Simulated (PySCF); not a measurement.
# C₃H₄FGa: NMR shifts at several levels of theory, part 2 of 2

PySCF 2.14.0. Atoms count from 0. Earlier steps stand in the parts before.

## (6) NMR shieldings: PBE0/cc-pVDZ

Job settings and geometry (Å):

```
{"job": {"kind": "nmr", "xc": "PBE0", "basis": "cc-pVDZ", "pop": true}, "charge": 0, "multiplicity": 1}
C     -1.984007    -0.382912    -0.255156
C     -0.576180    -0.080643    -0.081621
C      0.611626     0.165548     0.064383
Ga     2.448860     0.560862     0.277658
F      3.448816    -0.785006     0.800707
H     -2.402500     0.160612    -1.116420
H     -2.557626    -0.091935     0.638773
H     -2.138695    -1.460378    -0.420553
H      3.206483     1.895998     0.059566
```

Method: GIAO PBE0/cc-pVDZ NMR shielding, non-relativistic, gas phase.

The log of the run:

```text
coarse grid: 38144 points
cycle   1  E = -2140.7762873756  dE = -6.572e-02  |g| = 7.286e-01  |ddm| = 6.188e+00
cycle   2  E = -2140.5218477403  dE =  2.544e-01  |g| = 1.407e+00  |ddm| = 3.793e+00
cycle   3  E = -2140.8813731290  dE = -3.595e-01  |g| = 1.489e-01  |ddm| = 2.441e+00
cycle   4  E = -2140.8866801543  dE = -5.307e-03  |g| = 4.749e-02  |ddm| = 4.129e-01
cycle   5  E = -2140.8872239957  dE = -5.438e-04  |g| = 1.912e-02  |ddm| = 1.208e-01
cycle   6  E = -2140.8873099283  dE = -8.593e-05  |g| = 6.960e-03  |ddm| = 3.475e-02
cycle   7  E = -2140.8873219633  dE = -1.204e-05  |g| = 1.465e-03  |ddm| = 1.053e-02
cycle   8  E = -2140.8873225185  dE = -5.552e-07  |g| = 3.149e-04  |ddm| = 3.039e-03
final grid: 80008 points
cycle   9  E = -2140.8872926686  dE = -7.682e-08  |g| = 3.132e-04  |ddm| = 1.939e-03
cycle  10  E = -2140.8872926588  dE =  9.749e-09  |g| = 3.715e-04  |ddm| = 1.114e-03
cycle  11  E = -2140.8872926897  dE = -3.087e-08  |g| = 1.083e-04  |ddm| = 6.278e-04
cycle  12  E = -2140.8872926926  dE = -2.944e-09  |g| = 1.278e-05  |ddm| = 1.595e-04
cycle  13  E = -2140.8872926927  dE = -3.001e-11  |g| = 6.959e-06  |ddm| = 2.752e-05
converged SCF energy = -2140.8872926927

GIAO shielding tensors (ppm)
atom      isotropic    diamagn.    paramagn.     s11        s22        s33       span
  0 C      190.925     253.243     -62.318    182.173    182.552    208.051     25.878
  1 C       89.715     254.909    -165.194     -4.983      2.958    271.171    276.154
  2 C      113.795     253.546    -139.751     34.271     37.038    270.076    235.805
  3 Ga    1656.226    2642.623    -986.397   1558.945   1560.024   1849.709    290.764
  4 F      281.950     468.516    -186.566     93.066    328.534    424.251    331.185
  5 H       29.470      27.906       1.564     24.768     27.785     35.858     11.090
  6 H       29.458      27.965       1.494     24.848     27.716     35.810     10.962
  7 H       29.429      28.135       1.295     24.640     27.763     35.885     11.245
  8 H       25.954      28.548      -2.593     19.761     20.058     38.043     18.283
```

Run time: 8.4 s. Hardware: 1 thread of Arm Neoverse V1, shared host; peak memory 0.55 GiB.

Key values: δ C1 107.0, C2 83.0, C0 5.8, Ga3 236, H8 5.34, H5 1.84 ppm (means over like atoms).

## (7) Nuclear shieldings: PBE0/cc-pVTZ

The job, as its differences from that of step 6:

```diff
@@ -1,2 +1,2 @@
-{"job": {"kind": "nmr", "xc": "PBE0", "basis": "cc-pVDZ", "pop": true}, "charge": 0, "multiplicity": 1}
+{"job": {"kind": "nmr", "xc": "PBE0", "basis": "cc-pVTZ", "pop": true}, "charge": 0, "multiplicity": 1}
 C     -1.984007    -0.382912    -0.255156
```

Level: GIAO PBE0/cc-pVTZ NMR shielding, non-relativistic, gas phase.

The log of the run:

```text
coarse grid: 38144 points
cycle   1  E = -2140.8999187017  dE = -9.467e-02  |g| = 8.553e-01  |ddm| = 8.608e+00
cycle   2  E = -2140.6360651567  dE =  2.639e-01  |g| = 1.548e+00  |ddm| = 1.045e+01
cycle   3  E = -2141.0198720220  dE = -3.838e-01  |g| = 2.078e-01  |ddm| = 6.935e+00
cycle   4  E = -2141.0274476146  dE = -7.576e-03  |g| = 4.873e-02  |ddm| = 8.095e-01
cycle   5  E = -2141.0278005736  dE = -3.530e-04  |g| = 1.866e-02  |ddm| = 1.711e-01
cycle   6  E = -2141.0278695903  dE = -6.902e-05  |g| = 8.784e-03  |ddm| = 4.247e-02
cycle   7  E = -2141.0278874739  dE = -1.788e-05  |g| = 2.064e-03  |ddm| = 1.975e-02
cycle   8  E = -2141.0278884853  dE = -1.011e-06  |g| = 2.936e-04  |ddm| = 3.987e-03
final grid: 80008 points
cycle   9  E = -2141.0279629940  dE = -1.647e-07  |g| = 2.885e-04  |ddm| = 5.593e-03
cycle  10  E = -2141.0279629908  dE =  3.179e-09  |g| = 3.045e-04  |ddm| = 1.489e-03
cycle  11  E = -2141.0279630105  dE = -1.967e-08  |g| = 5.376e-05  |ddm| = 7.754e-04
cycle  12  E = -2141.0279630110  dE = -5.266e-10  |g| = 2.531e-05  |ddm| = 1.335e-04
converged SCF energy = -2141.0279630110

GIAO shielding tensors (ppm)
atom      isotropic    diamagn.    paramagn.     s11        s22        s33       span
  0 C      182.418     244.178     -61.760    173.238    173.641    200.374     27.136
  1 C       75.731     264.259    -188.528    -25.989    -17.710    270.892    296.881
  2 C      100.393     238.109    -137.715     15.436     16.781    268.964    253.528
  3 Ga    1546.361    2641.991   -1095.630   1406.610   1438.759   1793.713    387.103
  4 F      294.267     465.064    -170.798    118.251    340.430    424.119    305.868
  5 H       29.367      28.430       0.938     24.578     27.629     35.895     11.317
  6 H       29.360      28.426       0.935     24.663     27.569     35.849     11.186
  7 H       29.343      28.504       0.839     24.477     27.633     35.920     11.443
  8 H       26.058      27.680      -1.623     19.838     20.457     37.878     18.040
```

Wall time 22 s (1 thread of Arm Neoverse V1, shared host); peak memory 0.92 GiB.

Key values: δ C1 111.6, C2 86.9, C0 4.9, Ga3 255, H8 5.23, H5 1.93 ppm (means over like atoms).

## (8) NMR shieldings: PBE0/aug-cc-pVDZ

The job, as its differences from that of step 7:

```diff
@@ -1,2 +1,2 @@
-{"job": {"kind": "nmr", "xc": "PBE0", "basis": "cc-pVTZ", "pop": true}, "charge": 0, "multiplicity": 1}
+{"job": {"kind": "nmr", "xc": "PBE0", "basis": "aug-cc-pVDZ", "pop": true}, "charge": 0, "multiplicity": 1}
 C     -1.984007    -0.382912    -0.255156
```

Method: GIAO PBE0/aug-cc-pVDZ NMR shielding, non-relativistic, gas phase.

The log of the run:

```text
coarse grid: 38144 points
cycle   1  E = -2140.8048489561  dE = -8.793e-02  |g| = 6.925e-01  |ddm| = 9.315e+00
cycle   2  E = -2140.6000226844  dE =  2.048e-01  |g| = 1.292e+00  |ddm| = 5.290e+00
cycle   3  E = -2140.9011457361  dE = -3.011e-01  |g| = 1.449e-01  |ddm| = 2.682e+00
cycle   4  E = -2140.9059727181  dE = -4.827e-03  |g| = 3.837e-02  |ddm| = 6.480e-01
cycle   5  E = -2140.9063548432  dE = -3.821e-04  |g| = 1.108e-02  |ddm| = 1.905e-01
cycle   6  E = -2140.9063801091  dE = -2.527e-05  |g| = 5.881e-03  |ddm| = 4.661e-02
cycle   7  E = -2140.9063884805  dE = -8.371e-06  |g| = 1.569e-03  |ddm| = 1.297e-02
final grid: 80008 points
cycle   8  E = -2140.9063560139  dE =  1.720e-06  |g| = 3.095e-03  |ddm| = 1.745e-02
cycle   9  E = -2140.9063462434  dE =  9.771e-06  |g| = 6.882e-03  |ddm| = 1.849e-02
cycle  10  E = -2140.9063584063  dE = -1.216e-05  |g| = 5.014e-04  |ddm| = 1.333e-02
cycle  11  E = -2140.9063584704  dE = -6.406e-08  |g| = 6.822e-05  |ddm| = 1.385e-03
cycle  12  E = -2140.9063584712  dE = -7.722e-10  |g| = 1.080e-05  |ddm| = 1.243e-04
converged SCF energy = -2140.9063584712

GIAO shielding tensors (ppm)
atom      isotropic    diamagn.    paramagn.     s11        s22        s33       span
  0 C      189.249     233.187     -43.938    180.207    180.550    206.990     26.784
  1 C       91.735     260.552    -168.817     -2.600      6.239    271.567    274.166
  2 C      115.069     226.759    -111.690     36.919     38.035    270.254    233.335
  3 Ga    1635.133    2641.094   -1005.961   1512.573   1513.240   1879.586    367.013
  4 F      316.330     472.296    -155.967    162.061    348.181    438.747    276.686
  5 H       29.357      24.542       4.815     24.639     27.637     35.795     11.156
  6 H       29.353      24.861       4.492     24.724     27.592     35.744     11.020
  7 H       29.339      24.885       4.454     24.555     27.658     35.803     11.248
  8 H       25.868      28.388      -2.520     19.621     20.160     37.824     18.203
```

It took 15 s on 1 thread of Arm Neoverse V1, shared host; peak memory 0.82 GiB.

This run: δ C1 103.4, C2 80.0, C0 5.9, Ga3 240, H8 5.53, H5 2.05 ppm (means over like atoms).

## (9) NMR shieldings: PBE0/pcSseg-0

The job, as its differences from that of step 8:

```diff
@@ -1,2 +1,2 @@
-{"job": {"kind": "nmr", "xc": "PBE0", "basis": "aug-cc-pVDZ", "pop": true}, "charge": 0, "multiplicity": 1}
+{"job": {"kind": "nmr", "xc": "PBE0", "basis": "pcSseg-0", "pop": true}, "charge": 0, "multiplicity": 1}
 C     -1.984007    -0.382912    -0.255156
```

Method: GIAO PBE0/pcSseg-0 NMR shielding, non-relativistic, gas phase.

The log of the run:

```text
coarse grid: 38144 points
cycle   1  E = -2138.1397443582  dE = -6.113e-01  |g| = 6.450e-01  |ddm| = 3.388e+00
cycle   2  E = -2137.9390933666  dE =  2.007e-01  |g| = 1.257e+00  |ddm| = 2.146e+00
cycle   3  E = -2138.2175109834  dE = -2.784e-01  |g| = 1.158e-01  |ddm| = 1.456e+00
cycle   4  E = -2138.2208025975  dE = -3.292e-03  |g| = 3.419e-02  |ddm| = 2.136e-01
cycle   5  E = -2138.2211339241  dE = -3.313e-04  |g| = 5.203e-03  |ddm| = 4.835e-02
cycle   6  E = -2138.2211378700  dE = -3.946e-06  |g| = 2.856e-03  |ddm| = 8.036e-03
final grid: 80008 points
cycle   7  E = -2138.2212998385  dE =  8.451e-06  |g| = 6.452e-03  |ddm| = 9.149e-03
cycle   8  E = -2138.2212532557  dE =  4.658e-05  |g| = 1.496e-02  |ddm| = 2.031e-02
cycle   9  E = -2138.2213103915  dE = -5.714e-05  |g| = 5.094e-04  |ddm| = 1.414e-02
cycle  10  E = -2138.2213104418  dE = -5.032e-08  |g| = 5.860e-05  |ddm| = 5.442e-04
cycle  11  E = -2138.2213104425  dE = -7.512e-10  |g| = 8.107e-06  |ddm| = 7.287e-05
converged SCF energy = -2138.2213104425

GIAO shielding tensors (ppm)
atom      isotropic    diamagn.    paramagn.     s11        s22        s33       span
  0 C      186.920     241.693     -54.773    178.160    178.304    204.295     26.135
  1 C       76.512     285.945    -209.433    -22.499    -19.312    271.348    293.847
  2 C       99.942     282.292    -182.350     12.120     17.698    270.008    257.888
  3 Ga    1596.243    2627.691   -1031.448   1485.269   1539.596   1763.864    278.594
  4 F      277.749     467.489    -189.739     50.644    302.573    480.031    429.387
  5 H       30.861      26.916       3.944     25.993     29.204     37.384     11.391
  6 H       30.866      26.925       3.940     26.096     29.158     37.343     11.247
  7 H       30.825      26.957       3.868     25.858     29.251     37.368     11.510
  8 H       26.730      27.228      -0.497     20.674     21.095     38.422     17.747
```

Wall time 4.8 s (1 thread of Arm Neoverse V1, shared host); peak memory 0.43 GiB.

Key values: δ C1 117.0, C2 93.6, C0 6.6, Ga3 318, H8 6.10, H5 1.98 ppm (means over like atoms).

## (10) Comparing the runs: NMR shifts

Shifts (ppm), means over like atoms, with basis size and wall time:

| run | C1 | C2 | C0 | H8 | H5 | Ga3 | F4 | functions | time |
| --- | --- | --- | --- | --- | --- | --- | --- | --- | --- |
| PBE0/6-31G* | 101.8 | 80.6 | 5.9 | 6.08 | 1.66 | 246 | -69.5 | 96 | 7.3 s |
| PBE0/def2-SVP | 105.4 | 82.8 | 4.7 | 5.24 | 1.75 | 232 | -72.7 | 108 | 7.5 s |
| PBE0/def2-TZVP | 112.6 | 87.6 | 5.2 | 5.36 | 1.92 | 264 | -123.5 | 196 | 18 s |
| PBE0/cc-pVDZ | 107.0 | 83.0 | 5.8 | 5.34 | 1.84 | 236 | -81.0 | 103 | 8.4 s |
| PBE0/cc-pVTZ | 111.6 | 86.9 | 4.9 | 5.23 | 1.93 | 255 | -111.7 | 219 | 22 s |
| PBE0/aug-cc-pVDZ | 103.4 | 80.0 | 5.9 | 5.53 | 2.05 | 240 | -122.2 | 164 | 15 s |
| PBE0/pcSseg-0 | 117.0 | 93.6 | 6.6 | 6.10 | 1.98 | 318 | -99.4 | 69 | 4.8 s |

## (11) Results

The summary covers parts 1 to 2.

```
                                                            quantity                  value
                                                         point group                     C1
                                rotational constants (main isotopes)  12.78, 1.26, 1.16 GHz
                                ¹³C shifts against TMS (PBE0/6-31G*)   101.8, 80.6, 5.9 ppm
¹H shifts against TMS (PBE0/6-31G*, means over atoms taken as alike)         6.08, 1.66 ppm
                             ⁷¹Ga shifts against GaH4- (PBE0/6-31G*)                246 ppm
                              ¹⁹F shifts against CFCl3 (PBE0/6-31G*)              -69.5 ppm
                                           range of the shift of Ga3         232 to 318 ppm
```

What this shows: Single values in the summary come from the first run of each kind that ended normally (PBE0/6-31G*), which need not be the best level. Relaxing lowered the energy by 0.207 eV in 8 steps; the close pair that moved most is C2–Ga3, from 1.996 to 1.891 Å. No frequency check was run at this level, so the end point may be a saddle. At PBE0/6-31G*: The widest tensor belongs to Ga3: span 388 ppm, with a paramagnetic part of -1009 ppm. Across the 7 runs the shift of Ga3 moves most, between 232 (PBE0/def2-SVP) and 318 ppm (PBE0/pcSseg-0). Most of that comes from the computed reference, not from the atom's own shielding. Spin-orbit coupling is left out, which matters for shieldings and couplings at and beside the heavy atoms.
